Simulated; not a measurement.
**B2Ru: from a guess to a relaxed structure**

Aim: relax a trial structure of B2Ru and see where it ends.

Program: an electronic-structure code. Level of theory: DFT PBE, scalar-relativistic, plane waves, PAW. These are calculated values, not measurements.

## 1. The system as given

The structure is hexagonal, space group P6/mmm (No. 191). Conventional cell: a = 3.183 Å, b = 3.183 Å, c = 7.198 Å, α = 90.00°, β = 90.00°, γ = 120.00°. Around B (site symmetry 3m) lie 3 B at 1.84 Å and 3 Ru at 1.85 Å. Ru (site symmetry 6mm) has 6 B at 1.85 Å in its first shell of neighbours.

Structure file:

```cif
data_structure
_symmetry_space_group_name_H-M 'P 1'
_symmetry_Int_Tables_number 1
_cell_length_a 3.1830
_cell_length_b 3.1830
_cell_length_c 7.1983
_cell_angle_alpha 90.000
_cell_angle_beta 90.000
_cell_angle_gamma 120.000
_cell_volume 63.16
loop_
_atom_site_label
_atom_site_type_symbol
_atom_site_fract_x
_atom_site_fract_y
_atom_site_fract_z
_atom_site_occupancy
B1 B 0.33333 0.66667 0.17707 1
B2 B 0.33333 0.66667 0.82293 1
B3 B 0.66667 0.33333 0.82293 1
B4 B 0.66667 0.33333 0.17707 1
Ru1 Ru 0.00000 0.00000 0.79514 1
Ru2 Ru 0.00000 0.00000 0.20486 1
```

Recipe of the guess: random cell by space group and Wyckoff sites (P6/mmm, No. 191). Lengths come from tabulated atomic sizes and are only a guess.

## 2. The guess as it stands, on a coarse mesh

Contents of input.yaml:

```yaml
crystal:
  lattice:
    - [3.1830068, 0.0, 0.0]
    - [-1.5915034, 2.75656475, 0.0]
    - [0.0, 0.0, 7.19831529]
  atoms:
    - { symbol: B, position: [0.33333333, 0.66666667, 0.17706793] }
    - { symbol: B, position: [0.33333333, 0.66666667, 0.82293207] }
    - { symbol: B, position: [0.66666667, 0.33333333, 0.82293207] }
    - { symbol: B, position: [0.66666667, 0.33333333, 0.17706793] }
    - { symbol: Ru, position: [0.0, 0.0, 0.79513774] }
    - { symbol: Ru, position: [0.0, 0.0, 0.20486226] }
basis:
  ecutwfc: 420
kpoints:
  mp_grid: { grid: [6, 6, 4] }
hamiltonian:
  xc: pbe
scf:
  occupations: { method: gaussian, width: 0.1 }
  lower_state_search: "off"
output:
  forces: true
  stress: true
  eigenvalues: true
```

Started as:

```bash
> dft run input.yaml --threads 1 --pin off --max-ram 2560MiB --backend cpu --events-out ev --progress --plain --runs-dir out
```

The log of the run, shortened:

```text
[...]
SCF converged after 8 iterations
Free energy (F): -12369.664878 eV
[...]
E sigma→0 (E₀):  -12369.661234 eV
Entropy (-TS):   -0.007289 eV (-1.215 meV/atom)
Fermi energy:    14.115940 eV
[...]
--- Forces (eV/Å), atoms counted from 1 ---
  atom   1  B     -0.00000000     0.00000000    -1.27596111
  atom   2  B     -0.00000000     0.00000000     1.27596111
  atom   3  B      0.00000000    -0.00000000     1.27596111
  atom   4  B      0.00000000    -0.00000000    -1.27596111
  atom   5  Ru     0.00000000     0.00000000    -3.24021435
  atom   6  Ru    -0.00000000    -0.00000000     3.24021435
[...]
--- Stress (GPa, compression-positive) ---
      149.879022      -0.000000      -0.000000
       -0.000000     149.879022      -0.000000
       -0.000000      -0.000000       8.185573
  P = ⅓ Tr σ = 102.6479 GPa (1026.479 kbar)
--- Band table (eV; the first three rows and the last of 21) ---
[...]
```

Wall time 4.7 s (1 thread of Intel Xeon at 2.50GHz (Skylake/Cascade Lake), shared host); peak memory 0.35 GiB.

The probe gives pressure 102.6 GPa, largest force 3.24 eV/Å, gap on this mesh none (metal). A cheap, loose relaxation comes first.

(Part 1 of 3 ends here.)
